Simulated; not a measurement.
# Zn3Mo: candidate structures

2 trial structures of Zn3Mo are relaxed, then compared.


Program: an electronic-structure code. Level of theory: DFT PBE, scalar-relativistic, plane waves, PAW. These are calculated values, not measurements.

### 1 Starting point

Symmetry: Pm-3m, No. 221, cubic system. Conventional cell: a = 3.818 Å, b = 3.818 Å, c = 3.818 Å, α = 90.00°, β = 90.00°, γ = 90.00°. Zn (site symmetry 4/mmm) is surrounded by 8 Zn at 2.70 Å and 4 Mo at 2.70 Å. Around Mo (site symmetry m-3m) lie 12 Zn at 2.70 Å.

Structure file:

```
Zn Mo
1.0
     3.81804    0.00000    0.00000
     0.00000    3.81804    0.00000
     0.00000    0.00000    3.81804
Zn Mo
3 1
Cartesian
  0.0000 1.9090 1.9090
  1.9090 0.0000 1.9090
  1.9090 1.9090 0.0000
  0.0000 0.0000 0.0000
```

This is candidate A: Cu3Au (L1_2) type (Pm-3m, No. 221).

### 2 A first look at the start (candidate A)

File input.yaml:

```yaml
crystal:
  lattice:
    - [3.8180449839, 0.0, 0.0]
    - [0.0, 3.8180449839, 0.0]
    - [0.0, 0.0, 3.8180449839]
  atoms:
    - { symbol: Zn, position: [0.0, 0.5, 0.5] }
    - { symbol: Zn, position: [0.5, 0.0, 0.5] }
    - { symbol: Zn, position: [0.5, 0.5, 0.0] }
    - { symbol: Mo, position: [0.0, 0.0, 0.0] }
basis:
  ecutwfc: 420
kpoints:
  mp_grid: { grid: [6, 6, 6] }
hamiltonian:
  xc: pbe
scf:
  occupations: { method: gaussian, width: 0.1 }
  lower_state_search: "off"
output:
  forces: true
  stress: true
  eigenvalues: true
```

Launch:

```sh
> dft run input.yaml --threads 1 --pin off --max-ram 2560MiB --backend cpu --events-out ev --progress --plain --runs-dir out
```

Log (excerpt; [...] marks lines left out):

```text
[...]
SCF converged after 8 iterations
Free energy (F): -14913.226443 eV
[...]
E sigma→0 (E₀):  -14913.223155 eV
Entropy (-TS):   -0.006577 eV (-1.644 meV/atom)
Fermi energy:    14.947749 eV
[...]
--- Forces (eV/Å), atoms counted from 1 ---
  atom   1  Zn     0.00000000     0.00000000     0.00000000
  atom   2  Zn    -0.00000000    -0.00000000     0.00000000
  atom   3  Zn     0.00000000     0.00000000     0.00000000
  atom   4  Mo    -0.00000000     0.00000000     0.00000000
[...]
--- Stress (GPa, compression-positive) ---
        5.251259       0.000000       0.000000
       -0.000000       5.251259       0.000000
        0.000000       0.000000       5.251259
  P = ⅓ Tr σ = 5.2513 GPa (52.513 kbar)
--- Band table (eV; the first three rows and the last of 20) ---
[...]
```

Wall time 1.9 s (1 thread of Arm Neoverse V2, shared host); peak memory 0.33 GiB.

Read-out: pressure 5.3 GPa, largest force 0.00 eV/Å, gap on this mesh none (metal). With stress or forces this large, a rough relaxation on a coarse mesh goes ahead of the careful one.

### 3 A loose first relaxation (candidate A)

Edit input.yaml of step 2 so:

```diff
@@ -13,3 +13,3 @@
 kpoints:
-  mp_grid: { grid: [6, 6, 6] }
+  mp_grid: { grid: [4, 4, 4] }
 hamiltonian:
@@ -23 +23,6 @@
   eigenvalues: true
+relax:
+  adjacent_minimum: "off"
+  f_tol: 0.04
+  max_steps: 70
+  cell: { stress_tol: 0.4 }
```

Launch:

```sh
> dft run input.yaml --threads 1 --pin off --max-ram 2560MiB --backend cpu --events-out ev --progress --plain --runs-dir out
```

Log:

```text
Warning: RAYON_NUM_THREADS=1 ignored (pool sized by the plan → 1); use --threads N
Engine: dft, aarch64-unknown-linux-gnu
Pseudopotentials: kind: paw
Pseudopotential: Zn, paw, valence charge 12, recommended cutoff 420 eV (normal), Zn.paw
Pseudopotential: Mo, paw, valence charge 14, recommended cutoff 420 eV (normal), Mo.paw
Functional definition: PBE
  parameter kappa = 0.804
  parameter beta = 0.06672455060314922
  exchange = pbe_x(kappa = kappa, mu = beta*pi^2/3)
  correlation = pbe_c(beta = beta)
Crystal: 4 atoms, lattice volume = 55.657 Å³
Basis set: ecut = 420 eV, 1045 PW (Γ), exchange–correlation on 54×54×54 points (8 copies of the dense FFT grid, shifted against one another)
Bands: 30, of which v1, the nominal top of the filled ones, is band 25 counted from 1 (24 counted from 0)
Symmetry: 48 space group operations
Space group: Pm-3m (ITA 221), of the structure as read, at distance tolerance 3.8e-5 Å
k-points: 10 of 64
Non-local potential: Zn, projectors of the file, l = 0: 2, l = 1: 2, l = 2: 3, l = 3: 1
Non-local potential: Mo, projectors of the file, l = 0: 3, l = 1: 2, l = 2: 2, l = 3: 1
PAW form: soft (Blöchl's): semilocal exchange-correlation on the pseudo side does not see the compensation charge
PAW one-centre angular grid: Zn, 590 points (default); XC on 64 Gauss nodes
PAW one-centre angular grid: Mo, 590 points (default); XC on 64 Gauss nodes
Initial density: superposition of atomic densities (neutral atoms: chi_scale 0, normalization atom), corrected by the library's trained network
Initial wavefunctions: pseudopotential atomic-orbital guess
Functional: x = pbe(κ = 0.804, μ = 0.2195149727645171), c = pbe(β = 0.06672455060314922)
SCF iter   1: F=—  HF=-14913.212830 eV  |F-HF|=—  |Δ(HF+E_count)|=         —  Δρ=9.51e-3  dr2=1.35e-1  ethr=1.77e-3  ⟨swp⟩=6.2  Hψ=1197  notcnv=0
preconditioner: auto → Resta (q_TF=auto, 2.680 Å⁻¹)  ε∞=13.2  [insulator: Δε(μ)=0.173 eV  Ē_g=9.217 eV  σ=0.100 eV  W_gap=0.64  n_scr=18 (ndim 8)  ℏωp=32.3 eV  f_vac=0.000  D(μ)=1.04/eV (n_scr^D=6)  ε∞_Penn≈13.2]
SCF iter   2: F=—  HF=-14913.191121 eV  |F-HF|=—  |Δ(HF+E_count)|=   2.17e-2  Δρ=3.47e-3  dr2=8.94e-3  ethr=2.70e-4  ⟨swp⟩=2.0  Hψ=417  notcnv=0  defer=2
preconditioner: auto → Kerker (q_TF=auto, 2.680 Å⁻¹)  [metal: Δε(μ)=0.054 eV  Ē_g=9.110 eV  σ=0.100 eV  W_gap=0.29  n_scr=18 (ndim 8)  ℏωp=32.3 eV  f_vac=0.000  D(μ)=1.48/eV (n_scr^D=6)]
SCF iter   3: F=—  HF=-14913.189311 eV  |F-HF|=—  |Δ(HF+E_count)|=   1.81e-3  Δρ=1.99e-3  dr2=4.75e-3  ethr=1.79e-5  ⟨swp⟩=2.5  Hψ=486  notcnv=0  defer=2
SCF iter   4: F=—  HF=-14913.188149 eV  |F-HF|=—  |Δ(HF+E_count)|=   1.16e-3  Δρ=1.36e-3  dr2=1.14e-3  ethr=9.50e-6  ⟨swp⟩=2.0  Hψ=478  notcnv=0  defer=2
SCF iter   5: F=—  HF=-14913.187637 eV  |F-HF|=—  |Δ(HF+E_count)|=   5.11e-4  Δρ=3.88e-4  dr2=6.16e-5  ethr=2.27e-6  ⟨swp⟩=2.0  Hψ=499  notcnv=0  defer=2
SCF iter   6: F=—  HF=-14913.187651 eV  |F-HF|=—  |Δ(HF+E_count)|=   1.39e-5  Δρ=5.01e-5  dr2=9.79e-7  ethr=1.23e-7  ⟨swp⟩=2.6  Hψ=517  notcnv=0  defer=2
SCF iter   7: F=—  HF=-14913.187651 eV  |F-HF|=—  |Δ(HF+E_count)|=   1.73e-7  Δρ=2.02e-5  dr2=2.02e-7  ethr=2.00e-10  ⟨swp⟩=8.6  Hψ=1581  notcnv=0
SCF iter   8: F=-14913.187651 eV  HF=-14913.187651 eV  |F-HF|=2.91e-11  |Δ(HF+E_count)|=   1.02e-8  Δρ=3.32e-6  dr2=4.01e-9  ethr=2.00e-10  ⟨swp⟩=4.7  Hψ=1126  notcnv=0
SCF 1 converged in 8 iterations: F = -14913.187651 eV  dr2 = 4.01e-9
relax step   1: F+E_penalty+E_count = -14913.18765130 eV  Δ(F+E_penalty+E_count) = +0.000e0 eV  max|allowed force component| = 3.011e-29 eV/Å  Δτ_max = 0.0000 Å  P = +5.066 GPa  Ω = 55.657 Å³  (8 SCF iters, dr2 threshold 1.00e-7 eV, accepted)
Crystal: 4 atoms, lattice volume = 57.747 Å³
Basis set: ecut = 420 eV, 1141 PW (Γ), exchange–correlation on 54×54×54 points (8 copies of the dense FFT grid, shifted against one another)
Initial density: handed on by an earlier stage of this run
Initial wavefunctions: those handed on with the density
iter 1 solved again at ethr=1.57e-5 eV; its pass at ethr=3.10e-3 eV (dr2=7.86e-3 eV) is discarded
SCF iter   1: F=—  HF=-14913.217405 eV  |F-HF|=—  |Δ(HF+E_count)|=         —  Δρ=4.38e-3  dr2=7.92e-3  ethr=1.57e-5  ⟨swp⟩=1.2  Hψ=1663  notcnv=0
preconditioner: auto → Kerker (q_TF=auto, 2.664 Å⁻¹)  [metal: Δε(μ)=0.015 eV  Ē_g=8.956 eV  σ=0.100 eV  W_gap=0.08  n_scr=18 (ndim 8)  ℏωp=31.7 eV  f_vac=0.000  D(μ)=1.57/eV (n_scr^D=6)]
SCF iter   2: F=—  HF=-14913.215690 eV  |F-HF|=—  |Δ(HF+E_count)|=   1.72e-3  Δρ=1.20e-3  dr2=6.56e-4  ethr=1.57e-5  ⟨swp⟩=2.0  Hψ=471  notcnv=0
preconditioner: auto → Resta (q_TF=auto, 2.664 Å⁻¹)  ε∞=13.5  [insulator: Δε(μ)=0.299 eV  Ē_g=8.945 eV  σ=0.100 eV  W_gap=0.55  n_scr=18 (ndim 8)  ℏωp=31.7 eV  f_vac=0.000  D(μ)=1.58/eV (n_scr^D=6)  ε∞_Penn≈13.5]
SCF iter   3: F=—  HF=-14913.215385 eV  |F-HF|=—  |Δ(HF+E_count)|=   3.05e-4  Δρ=1.07e-3  dr2=5.26e-4  ethr=1.31e-6  ⟨swp⟩=2.0  Hψ=500  notcnv=0
SCF iter   4: F=—  HF=-14913.215258 eV  |F-HF|=—  |Δ(HF+E_count)|=   1.27e-4  Δρ=3.18e-4  dr2=6.09e-5  ethr=1.05e-6  ⟨swp⟩=2.0  Hψ=414  notcnv=0
SCF iter   5: F=—  HF=-14913.215293 eV  |F-HF|=—  |Δ(HF+E_count)|=   3.51e-5  Δρ=1.10e-4  dr2=4.32e-6  ethr=1.22e-7  ⟨swp⟩=2.0  Hψ=505  notcnv=0
SCF iter   6: F=-14913.215293 eV  HF=-14913.215293 eV  |F-HF|=3.68e-8  |Δ(HF+E_count)|=   2.43e-7  Δρ=1.61e-5  dr2=1.90e-7  ethr=8.00e-10  ⟨swp⟩=3.4  Hψ=1310  notcnv=0
SCF 2 converged in 6 iterations: F = -14913.215293 eV  dr2 = 1.90e-7
relax step   2: F+E_penalty+E_count = -14913.21529290 eV  Δ(F+E_penalty+E_count) = -2.764e-2 eV  max|allowed force component| = 8.020e-30 eV/Å  Δτ_max = 0.0000 Å  P = -0.420 GPa  Ω = 57.747 Å³  energy of the carried Pulay correction = -1.403e-3 eV  (6 SCF iters, dr2 threshold 4.00e-7 eV, accepted)
Crystal: 4 atoms, lattice volume = 57.581 Å³
iter 1 solved again at ethr=9.21e-8 eV; its pass at ethr=3.10e-3 eV (dr2=4.61e-5 eV) is discarded
SCF iter   1: F=—  HF=-14913.215618 eV  |F-HF|=—  |Δ(HF+E_count)|=         —  Δρ=3.26e-4  dr2=4.62e-5  ethr=9.21e-8  ⟨swp⟩=2.0  Hψ=1419  notcnv=0
preconditioner: auto → Resta (q_TF=auto, 2.665 Å⁻¹)  ε∞=13.6  [insulator: Δε(μ)=0.305 eV  Ē_g=8.952 eV  σ=0.100 eV  W_gap=0.54  n_scr=18 (ndim 8)  ℏωp=31.7 eV  f_vac=0.000  D(μ)=1.57/eV (n_scr^D=6)  ε∞_Penn≈13.6]
SCF iter   2: F=—  HF=-14913.215636 eV  |F-HF|=—  |Δ(HF+E_count)|=   1.85e-5  Δρ=1.14e-4  dr2=9.04e-6  ethr=9.21e-8  ⟨swp⟩=2.0  Hψ=444  notcnv=0
SCF iter   3: F=—  HF=-14913.215634 eV  |F-HF|=—  |Δ(HF+E_count)|=   2.31e-6  Δρ=6.78e-5  dr2=2.07e-6  ethr=1.81e-8  ⟨swp⟩=2.3  Hψ=473  notcnv=0
iter 4 did not close the SCF: its close was put off for the readings that it lacked (scf_convergence_deferred on its scf_iter line)
SCF iter   4: F=-14913.215633 eV  HF=-14913.215633 eV  |F-HF|=4.54e-8  |Δ(HF+E_count)|=   5.24e-7  Δρ=1.77e-5  dr2=8.41e-8  ethr=4.13e-9  ⟨swp⟩=2.0  Hψ=451  notcnv=0
iter 5 did not close the SCF: its close was put off for the readings that it lacked (scf_convergence_deferred on its scf_iter line)
SCF iter   5: F=-14913.215633 eV  HF=-14913.215633 eV  |F-HF|=6.06e-9  |Δ(HF+E_count)|=   6.34e-8  Δρ=3.98e-6  dr2=7.67e-9  ethr=1.68e-10  ⟨swp⟩=2.0  Hψ=493  notcnv=0
SCF iter   6: F=-14913.215633 eV  HF=-14913.215633 eV  |F-HF|=3.64e-12  |Δ(HF+E_count)|=   1.32e-9  Δρ=6.15e-7  dr2=2.24e-10  ethr=1.53e-11  ⟨swp⟩=1.9  Hψ=925  notcnv=0
SCF 3 converged in 6 iterations: F = -14913.215633 eV  dr2 = 2.24e-10
relax step   3: F+E_penalty+E_count = -14913.21563337 eV  Δ(F+E_penalty+E_count) = -3.405e-4 eV  max|allowed force component| = 2.998e-29 eV/Å  Δτ_max = 0.0000 Å  P = -0.026 GPa  Ω = 57.581 Å³  energy of the carried Pulay correction = -1.294e-3 eV  (6 SCF iters, dr2 threshold 4.00e-7 eV, accepted)
Initial wavefunctions: pseudopotential atomic-orbital guess (no wavefunctions were taken with the density)
iter 1 solved again at ethr=6.81e-8 eV; its pass at ethr=3.10e-3 eV (dr2=3.41e-5 eV) is discarded
SCF iter   1: F=—  HF=-14913.216382 eV  |F-HF|=—  |Δ(HF+E_count)|=         —  Δρ=6.45e-4  dr2=5.60e-6  ethr=6.81e-8  ⟨swp⟩=3.1  Hψ=2015  notcnv=0
preconditioner: auto → Resta (q_TF=auto, 2.665 Å⁻¹)  ε∞=13.5  [insulator: Δε(μ)=0.304 eV  Ē_g=8.954 eV  σ=0.100 eV  W_gap=0.54  n_scr=18 (ndim 8)  ℏωp=31.7 eV  f_vac=0.000  D(μ)=1.57/eV (n_scr^D=6)  ε∞_Penn≈13.5]
SCF iter   2: F=—  HF=-14913.216856 eV  |F-HF|=—  |Δ(HF+E_count)|=   4.74e-4  Δρ=3.37e-4  dr2=3.53e-6  ethr=1.12e-8  ⟨swp⟩=2.1  Hψ=458  notcnv=0
SCF iter   3: F=—  HF=-14913.217002 eV  |F-HF|=—  |Δ(HF+E_count)|=   1.47e-4  Δρ=8.94e-5  dr2=1.04e-7  ethr=7.05e-9  ⟨swp⟩=2.0  Hψ=452  notcnv=0
SCF iter   4: F=—  HF=-14913.217014 eV  |F-HF|=—  |Δ(HF+E_count)|=   1.14e-5  Δρ=7.08e-6  dr2=7.24e-9  ethr=2.08e-10  ⟨swp⟩=2.0  Hψ=508  notcnv=0
iter 5 did not close the SCF: its close was put off for the readings that it lacked (scf_convergence_deferred on its scf_iter line)
SCF iter   5: F=-14913.217014 eV  HF=-14913.217014 eV  |F-HF|=4.69e-9  |Δ(HF+E_count)|=   6.15e-8  Δρ=2.34e-6  dr2=5.80e-10  ethr=1.45e-11  ⟨swp⟩=2.0  Hψ=489  notcnv=0
SCF iter   6: F=-14913.217014 eV  HF=-14913.217014 eV  |F-HF|=1.47e-10  |Δ(HF+E_count)|=   4.69e-9  Δρ=3.76e-7  dr2=1.08e-11  ethr=1.16e-12  ⟨swp⟩=3.0  Hψ=1130  notcnv=0
SCF 4 converged in 6 iterations: F = -14913.217014 eV  dr2 = 1.08e-11
relax step   4: F+E_penalty+E_count = -14913.21701384 eV  Δ(F+E_penalty+E_count) = -1.380e-3 eV  max|allowed force component| = 1.182e-28 eV/Å  Δτ_max = 0.0000 Å  P = -0.030 GPa  Ω = 57.581 Å³  stress off target by 2.97e-2 GPa  SCF on the basis re-selected at this cell (its energy is not comparable with the rows above)  (6 SCF iters)
basis re-selected at this cell: Δ(F+E_penalty+E_count) = -1.380e-3 eV, ΔP = -0.004 GPa vs the last step (what re-selecting the basis moved, of the pressure what is left beyond the Pulay correction that the steps carried, after the strain that the cell walked since its last selection, with what the two solves' SCF thresholds leave and, on support functions, any second-order correction that the steps lacked; it is no measure of the basis error at this ecutwfc). This SCF's stress stands 2.97e-2 GPa from its target on what of the cell is left free (relax.cell.stress_tol is 4.00e-1 GPa) and its largest allowed force component is 1.18e-28 eV/Å (relax.f_tol is 4.00e-2 eV/Å): within both
SCF converged after 6 iterations
Free energy (F): -14913.217014 eV
Harris-Foulkes:  -14913.217014 eV  (|F-HF|=1.47e-10)
Internal energy: -14913.209141 eV  (E = F + TS)
E sigma→0 (E₀):  -14913.213077 eV
Entropy (-TS):   -0.007873 eV (-1.968 meV/atom)
Fermi energy:    14.389557 eV
--- Per-component energies (eV) ---
  E_band       = 130.643349
  E_kinetic    = 835.724876
  E_local      = -5214.671901  (includes V_loc(G=0)·N_el)
  E_nonlocal   = 1971.800194
  E_hartree    = 2119.502768
  E_xc         = -598.493095
  E_vxc        = -389.351606  (∫ρ·V_xc dr)
  E_paw        = -8671.671741  (= ΣΔE_a)
  E_vpaw       = -1311.862585  (= ΣTr[D̂ρ^β])
  E_aug_tail   = -0.001063  (compensation charges beyond the density's cutoff)
  E_ewald      = -5355.399179
  E_smearing   = -0.007873  (= −TS)
  E_closure    = 0.000000  (closes the sum)
  Σ components = -14913.217014   (vs F -14913.217014, Δ=0.00e0)
--- Forces (eV/Å), atoms counted from 1 ---
  atom   1  Zn    -0.00000000    -0.00000000    -0.00000000
  atom   2  Zn     0.00000000    -0.00000000     0.00000000
  atom   3  Zn    -0.00000000     0.00000000     0.00000000
  atom   4  Mo    -0.00000000     0.00000000     0.00000000
  max |Σ_I F_I| component: 8.26e-29 eV/Å
--- Stress (GPa, compression-positive) ---
       -0.029724       0.000000       0.000000
        0.000000      -0.029724      -0.000000
        0.000000      -0.000000      -0.029724
  P = ⅓ Tr σ = -0.0297 GPa (-0.297 kbar)
--- Band table (eV; the first three rows and the last of 10) ---
  k-point 0: bands = ["-46.5376", "-20.6277", "-20.6277", "-20.6277", "4.4354", "6.3108", "6.4257", "6.4257", "6.4546", "6.4546", "6.4546", "7.2265", "7.2265", "7.2265", "7.5364", "7.5364", "7.7894", "7.8467", "7.8467", "7.8467", "12.3523", "12.3523", "14.3755", "14.3755", "14.3755", "14.7224", "14.7224", "14.7224", "19.8449", "20.4829"]
  k-point 1: bands = ["-46.5369", "-20.6450", "-20.6270", "-20.6270", "5.1098", "6.4609", "6.5425", "6.5617", "6.6078", "6.6078", "6.6384", "7.1471", "7.2710", "7.2710", "7.4430", "7.5399", "7.6039", "7.6039", "7.6929", "7.8468", "10.4650", "12.4048", "13.0962", "13.0962", "14.3817", "14.7040", "16.5338", "16.5338", "18.7713", "20.0591"]
  k-point 2: bands = ["-46.5363", "-20.6623", "-20.6264", "-20.6264", "6.2524", "6.6660", "6.6815", "6.8012", "6.9346", "6.9575", "6.9575", "7.0321", "7.0922", "7.0922", "7.3987", "7.3987", "7.4667", "7.5951", "7.7659", "7.7892", "7.8470", "12.4708", "12.5177", "12.5177", "14.6856", "14.8305", "17.6851", "18.5613", "18.5613", "19.7325"]
  k-point 9: bands = ["-46.5340", "-20.6529", "-20.6529", "-20.6529", "6.2989", "6.2989", "6.2989", "6.4841", "7.0307", "7.0307", "7.0307", "7.2171", "7.2171", "7.2171", "7.3645", "7.3645", "7.7824", "7.7824", "7.7824", "11.0202", "11.0202", "11.0202", "11.3984", "12.7902", "12.7902", "12.7902", "15.1575", "15.1575", "18.3310", "18.5435"]
--- Relaxed structure (3 steps of the walk, 3 accepted, 1 SCFs on fresh bases) ---
  F+E_penalty+E_count = -14913.21701384 eV   max|allowed force component| = 1.182e-28 eV/Å   (the final SCF, on the basis selected at the relaxed cell)
  cell:  # Å, volume = 57.5812 Å³
    - [3.861537237047923, 4.01235405080674e-35, 4.49383653690355e-34]
    - [-1.5246945393065616e-34, 3.861537237047923, 6.419766481290786e-35]
    - [0.0, 6.419766481290786e-35, 3.861537237047923]
  atoms:
    - { symbol: Zn, position: [-2.5746861197101726e-35, 0.5000000000000001, 0.5000000000000001] }
    - { symbol: Zn, position: [0.5000000000000001, 1.0705965242667091e-35, 0.5000000000000001] }
    - { symbol: Zn, position: [0.5000000000000001, 0.5000000000000001, 9.19530757037697e-37] }
    - { symbol: Mo, position: [-5.254461468845323e-37, -4.794696090273669e-36, -6.568076835973925e-37] }
```

Wall time 4.5 s (1 thread of Arm Neoverse V2, shared host); peak memory 0.31 GiB.

The steps of the relaxation:

```csv
step,energy from step 1 (eV/cell),largest force component (eV/Å),pressure (GPa),volume (Å³)
1,0.0000,0.0000,5.07,55.66
2,-0.0276,0.0000,-0.42,57.75
3,-0.0280,0.0000,-0.03,57.58
4,-0.0294,0.0000,-0.03,57.58
```

Step 1 is the start. Step 4 repeats the geometry before it on a plane-wave basis chosen anew for that cell, so its energy need not be comparable with the rows above.

|  | before | after | change |
| --- | --- | --- | --- |
| a (Å) | 3.818 | 3.862 | +1.1 % |
| b (Å) | 3.818 | 3.862 | +1.1 % |
| c (Å) | 3.818 | 3.862 | +1.1 % |
| volume (Å³/atom) | 13.91 | 14.40 | +3.5 % |
| shortest distance (Å) | 2.700 | 2.731 | +1.1 % |
| space group (0.01 Å) | Pm-3m | Pm-3m | same |

Forces and stress were held to the start's 48 operations: a distortion of lower symmetry was not tested.

### 4 Full relaxation (candidate A)

File input.yaml:

```yaml
crystal:
  lattice:
    - [3.861537237, 0.0, 0.0]
    - [0.0, 3.861537237, 0.0]
    - [0.0, 0.0, 3.861537237]
  atoms:
    - { symbol: Zn, position: [0.0, 0.5, 0.5] }
    - { symbol: Zn, position: [0.5, 0.0, 0.5] }
    - { symbol: Zn, position: [0.5, 0.5, 0.0] }
    - { symbol: Mo, position: [0.0, 0.0, 0.0] }
basis:
  ecutwfc: 420
kpoints:
  mp_grid: { grid: [12, 12, 12] }
hamiltonian:
  xc: pbe
scf:
  occupations: { method: gaussian, width: 0.1 }
output:
  forces: true
  stress: true
  eigenvalues: true
relax:
  adjacent_minimum: "off"
  f_tol: 0.01
  max_steps: 80
  cell: { stress_tol: 0.05 }
```

Launch:

```sh
> dft run input.yaml --threads 1 --pin off --max-ram 2560MiB --backend cpu --events-out ev --progress --plain --runs-dir out
```

Log (excerpt; [...] marks lines left out):

```text
Warning: RAYON_NUM_THREADS=1 ignored (pool sized by the plan → 1); use --threads N
[...]
[... 4 set-up lines as earlier in the session ...]
[...]
Crystal: 4 atoms, lattice volume = 57.581 Å³
[...]
  cell:  # Å, volume = 57.6379 Å³
    - [3.862804703400406, 7.77393597343806e-36, 8.024708101613482e-36]
    - [7.77393597343806e-36, 3.862804703400406, 0.0]
    - [8.024708101613482e-36, 0.0, 3.862804703400406]
  atoms:
    - { symbol: Zn, position: [-2.6788166609193667e-37, 0.5, 0.5] }
    - { symbol: Zn, position: [0.5, 4.819840583093536e-38, 0.5] }
    - { symbol: Zn, position: [0.5, 0.5, -2.7396988577584593e-38] }
    - { symbol: Mo, position: [-3.977636860152996e-37, -8.624977885535835e-39, 3.7544021384097153e-38] }
```

Run time: 20 s. Hardware: 1 thread of Arm Neoverse V2, shared host; peak memory 0.41 GiB.

Step by step:

| step | energy from step 1 (eV/cell) | largest force component (eV/Å) | pressure (GPa) | volume (Å³) |
| --- | --- | --- | --- | --- |
| 1 | 0.0000 | 0.0000 | 0.11 | 57.58 |
| 2 | 0.0000 | 0.0000 | -0.02 | 57.64 |
| 3 | 0.0000 | 0.0000 | -0.02 | 57.64 |

Step 1 is the start. Step 3 repeats the geometry before it on a plane-wave basis chosen anew for that cell, so its energy need not be comparable with the rows above.

|  | before | after | change |
| --- | --- | --- | --- |
| a (Å) | 3.862 | 3.863 | 0.0 % |
| b (Å) | 3.862 | 3.863 | 0.0 % |
| c (Å) | 3.862 | 3.863 | 0.0 % |
| volume (Å³/atom) | 14.40 | 14.41 | +0.1 % |
| shortest distance (Å) | 2.731 | 2.731 | 0.0 % |
| space group (0.01 Å) | Pm-3m | Pm-3m | same |

The run keeps the 48 symmetry operations of the start, so it could not have lowered the symmetry.

[end of part 1 of 4]
